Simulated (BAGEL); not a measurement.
# C2H6AlN (SMILES CC#[N+][AlH3-]) at PBE0/6-31G(d) (density fitting with qzvpp-jkfit, spherical functions)

Aim: the energy change on altering one bond length of C2H6AlN at PBE0/6-31G* (density fitting with qzvpp-jkfit, spherical functions), from 2 runs. 

The results are computed with BAGEL 1.2.2.

4 further runs of the same task are left out: 3 that didn't finish, 1 set aside as unsound or not needed.

## (1) The system as given

C2H6AlN: 10 atoms, total charge 0, spin state singlet. As SMILES, `CC#[N+][AlH3-]`. The shape is that of a PBE0-D4/def2-TZVP optimisation.

Bond lengths: C1–C2 1.442 Å, C2–N3 1.143 Å, N3–Al4 2.024 Å, C1–H5 1.091 Å, C1–H6 1.091 Å, C1–H7 1.091 Å, Al4–H8 1.600 Å, Al4–H9 1.600 Å, Al4–H10 1.600 Å. Some angles: C1–C2–N3 180.0°, C2–N3–Al4 179.8°, C2–C1–H5 109.6°, C2–C1–H6 109.7°, C2–C1–H7 109.6°, N3–Al4–H8 99.2°, N3–Al4–H9 99.2°, N3–Al4–H10 99.2°, H5–C1–H6 109.3°, H5–C1–H7 109.3°.

## (2) A single-point energy at PBE0/6-31G(d) (density fitting with qzvpp-jkfit, spherical functions)

File calc.json:

```json
{ "bagel": [

{
  "title": "molecule",
  "basis": "6-31gs.json",
  "df_basis": "qzvpp-jkfit",
  "angstrom": "true",
  "geometry": [
    { "atom": "C", "xyz": [   -0.999500,    1.544300,   -1.216600 ] },
    { "atom": "C", "xyz": [   -0.344500,    0.533500,   -0.424400 ] },
    { "atom": "N", "xyz": [    0.175300,   -0.267700,    0.204000 ] },
    { "atom": "Al", "xyz": [    1.099600,   -1.682300,    1.317900 ] },
    { "atom": "H", "xyz": [   -1.498900,    2.258500,   -0.560000 ] },
    { "atom": "H", "xyz": [   -1.738400,    1.077100,   -1.869700 ] },
    { "atom": "H", "xyz": [   -0.261100,    2.069000,   -1.825000 ] },
    { "atom": "H", "xyz": [    0.538100,   -2.991100,    0.588600 ] },
    { "atom": "H", "xyz": [    0.491000,   -1.317100,    2.752000 ] },
    { "atom": "H", "xyz": [    2.621300,   -1.275300,    1.036200 ] }
  ]
},
{
  "title": "ks",
  "xc_func": "pbe0",
  "charge": 0
},
{
  "title": "print",
  "file": "orbitals.molden",
  "orbitals": "true"
}

]}
```

The basis set 6-31G* is read from a file made from the Basis Set Exchange's data (not shown).

The run is started by

```sh
BAGEL_NUM_THREADS=1 BAGEL calc.json > calc.out
```

The log of the run:

```text
* using 1 threads per process

  ===============================================================
  ===============================================================

  *** Geometry ***

  { "atom" : "C", "xyz" : [     -1.888781,      2.918304,     -2.299041 ] },
  { "atom" : "C", "xyz" : [     -0.651011,      1.008169,     -0.802000 ] },
  { "atom" : "N", "xyz" : [      0.331269,     -0.505880,      0.385504 ] },
  { "atom" : "Al", "xyz" : [      2.077943,     -3.179086,      2.490470 ] },
  { "atom" : "H", "xyz" : [     -2.832510,      4.267946,     -1.058247 ] },
  { "atom" : "H", "xyz" : [     -3.285100,      2.035424,     -3.533221 ] },
  { "atom" : "H", "xyz" : [     -0.493407,      3.909843,     -3.448750 ] },
  { "atom" : "H", "xyz" : [      1.016862,     -5.652360,      1.112293 ] },
  { "atom" : "H", "xyz" : [      0.927856,     -2.488958,      5.200526 ] },
  { "atom" : "H", "xyz" : [      4.953539,     -2.409968,      1.958134 ] },

  Number of auxiliary basis functions:      463

  Since a DF basis is specified, we compute 2- and 3-index integrals:
    o Being stored without compression. Storage requirement is 0.019 GB

  Number of basis functions:       72
  Number of electrons      :       38

    * METHOD: MOLECULE                             0.23

  *** Kohn-Sham DFT ***

    * Removing 16516 points whose weight is below 1.00e-10
    * Grid points: 132544

  === Nuclear Repulsion ===
   131.5842835285

       - DIIS with orbital gradients will be used.

  === KS iteration (pbe0 / 6-31gs.json) ===
      0       -340.25142783          0.17540763           0.38
      1       -347.40503761          0.10364723           0.43
      2       -260.32552296          0.29867666           0.31
      3       -354.12299238          0.16786759           0.30
      4       -360.64006451          0.13079601           0.34
      5       -363.87540579          0.12026118           0.34
      6       -364.30104154          0.12168517           0.33
      7       -318.17791340          0.09230848           0.30
      8       -296.71714375          0.17757701           0.30
      9       -361.44834010          0.11775538           0.40
     10       -362.29283920          0.11223894           0.33
     11       -362.66139064          0.10996082           0.38
     12       -361.82547903          0.11772357           0.34
     13       -317.35687446          0.09694577           0.32
     14       -362.74080183          0.11427103           0.33
     15       -362.48775187          0.11755224           0.33
     16       -363.05597617          0.11232533           0.38
     17       -362.23900447          0.11271719           0.40
     18       -359.43572530          0.13862928           0.33
     19       -316.78740709          0.09585748           0.32
     20       -364.44360364          0.10125184           0.32
     21       -362.87220873          0.11036293           0.37
     22       -363.39754368          0.10411939           0.32
     23       -363.59016137          0.10715580           0.36
     24       -363.41758128          0.10856279           0.32
     25       -318.52825398          0.11042592           0.32
     26       -361.01542023          0.12983106           0.33
[... 6 lines of this table left out ...]
     33       -376.57677901          0.01651866           0.34
     34       -376.53005741          0.02341814           0.38
     35       -376.66388440          0.00624728           0.32
     36       -376.67789766          0.00066241           0.32
     37       -376.67801059          0.00036178           0.32
     38       -376.67805772          0.00003838           0.40
     39       -376.67805835          0.00000501           0.33
     40       -376.67805836          0.00000283           0.32
     41       -376.67805836          0.00000046           0.36
     42       -376.67805836          0.00000071           0.38
     43       -376.67805836          0.00000006           0.36
     44       -376.67805836          0.00000001           0.43
     45       -376.67805836          0.00000000           0.32
    * SCF iteration converged.

    * Permanent dipole moment:
           (    1.492591,    -2.293377,     1.801831) a.u.

    * METHOD: KS                                  16.45

    * METHOD: PRINT                                0.01

  ===============================================================
```

It took 17 s on 1 thread of Intel Xeon 6975P-C (Granite Rapids), shared host; peak memory 0.44 GiB.

## (3) The distorted shape at the same level

File job.json:

```json
{ "bagel": [

{
  "title": "molecule",
  "basis": "6-31gs.json",
  "df_basis": "qzvpp-jkfit",
  "angstrom": true,
  "geometry": [
    { "atom": "C", "xyz": [      -1.110281,       1.465580,      -1.125322 ] },
    { "atom": "C", "xyz": [      -0.455281,       0.454780,      -0.333122 ] },
    { "atom": "N", "xyz": [       0.064519,      -0.346420,       0.295278 ] },
    { "atom": "Al", "xyz": [       0.988819,      -1.761020,       1.409178 ] },
    { "atom": "H", "xyz": [      -1.609681,       2.179780,      -0.468722 ] },
    { "atom": "H", "xyz": [      -1.849181,       0.998380,      -1.778422 ] },
    { "atom": "H", "xyz": [      -0.261100,       2.069000,      -1.825000 ] },
    { "atom": "H", "xyz": [       0.427319,      -3.069820,       0.679878 ] },
    { "atom": "H", "xyz": [       0.380219,      -1.395820,       2.843278 ] },
    { "atom": "H", "xyz": [       2.510519,      -1.354020,       1.127478 ] }
  ]
},

{
  "title": "ks",
  "xc_func": "pbe0"
},

{
  "title": "print",
  "file": "orbitals.molden",
  "orbitals": true
}

]}
```

The basis set 6-31G* is read from a file made from the Basis Set Exchange's data (not shown).

The run is started by

```sh
BAGEL_NUM_THREADS=1 BAGEL job.json > job.out
```

The log of the run:

```text
* using 1 threads per process

  ===============================================================
  ===============================================================

  *** Geometry ***

  { "atom" : "C", "xyz" : [     -2.098127,      2.769545,     -2.126550 ] },
  { "atom" : "C", "xyz" : [     -0.860356,      0.859410,     -0.629509 ] },
  { "atom" : "N", "xyz" : [      0.121923,     -0.654639,      0.557995 ] },
  { "atom" : "Al", "xyz" : [      1.868597,     -3.327846,      2.662960 ] },
  { "atom" : "H", "xyz" : [     -3.041856,      4.119187,     -0.885756 ] },
  { "atom" : "H", "xyz" : [     -3.494446,      1.886665,     -3.360731 ] },
  { "atom" : "H", "xyz" : [     -0.493407,      3.909843,     -3.448750 ] },
  { "atom" : "H", "xyz" : [      0.807516,     -5.801119,      1.284783 ] },
  { "atom" : "H", "xyz" : [      0.718510,     -2.637718,      5.373017 ] },
  { "atom" : "H", "xyz" : [      4.744193,     -2.558727,      2.130625 ] },

  Number of auxiliary basis functions:      463

  Since a DF basis is specified, we compute 2- and 3-index integrals:
    o Being stored without compression. Storage requirement is 0.019 GB

  Number of basis functions:       72
  Number of electrons      :       38

    * METHOD: MOLECULE                             0.22

  *** Kohn-Sham DFT ***

    * Removing 16298 points whose weight is below 1.00e-10
    * Grid points: 132762

  === Nuclear Repulsion ===
   131.0095927534

       - DIIS with orbital gradients will be used.

  === KS iteration (pbe0 / 6-31gs.json) ===
      0       -339.01752660          0.18208633           0.45
      1       -349.77557931          0.10067211           0.63
      2       -326.00500776          0.19353465           0.36
      3       -358.55718112          0.15101365           0.33
      4       -360.51819475          0.16456213           0.34
      5       -365.77226400          0.13844846           0.33
      6       -365.87054232          0.14012486           0.33
      7       -344.04163306          0.10828182           0.31
      8       -364.27220696          0.10418676           0.33
      9       -368.94997413          0.10005114           0.32
     10       -370.72972871          0.08783309           0.31
     11       -371.68985448          0.07275864           0.39
     12       -376.36017658          0.02877024           0.31
     13       -376.10566998          0.04349213           0.31
     14       -376.63684231          0.00943943           0.32
     15       -376.66419926          0.00195612           0.31
     16       -376.66586573          0.00034398           0.34
     17       -376.66590694          0.00017155           0.40
     18       -376.66591736          0.00001239           0.32
     19       -376.66591738          0.00001053           0.32
     20       -376.66591742          0.00000127           0.30
     21       -376.66591742          0.00000015           0.31
     22       -376.66591742          0.00000005           0.31
     23       -376.66591742          0.00000002           0.31
     24       -376.66591742          0.00000001           0.33
    * SCF iteration converged.

    * Permanent dipole moment:
           (    1.484621,    -2.294405,     1.803804) a.u.

    * METHOD: KS                                   9.26

    * METHOD: PRINT                                0.01

  ===============================================================
```

Run time: 9.9 s. Hardware: 1 thread of Intel Xeon 6975P-C (Granite Rapids), shared host; peak memory 0.44 GiB.

## (4) Outcome

At PBE0/6-31G* (density fitting with qzvpp-jkfit, spherical functions):

| quantity | value |
| --- | --- |
| first shape: total energy | -376.67806 Eh |
| first shape: dipole moment | 8.33 D |
| first shape: HOMO energy | -7.10 eV |
| first shape: LUMO energy | -0.57 eV |
| first shape: HOMO–LUMO gap | 6.53 eV |
| distorted shape: total energy | -376.66592 Eh |
| distorted shape: dipole moment | 8.32 D |
| distorted shape: HOMO energy | -7.10 eV |
| distorted shape: LUMO energy | -0.87 eV |
| distorted shape: HOMO–LUMO gap | 6.24 eV |
| energy change with the C1–H7 bond stretched from 1.091 to 1.255 Å | 0.330 eV |

With the C1–H7 bond stretched from 1.091 to 1.255 Å the energy rises by 0.33 eV (7.6 kcal/mol). The first shape isn't relaxed at this level, so the change isn't measured from a minimum.
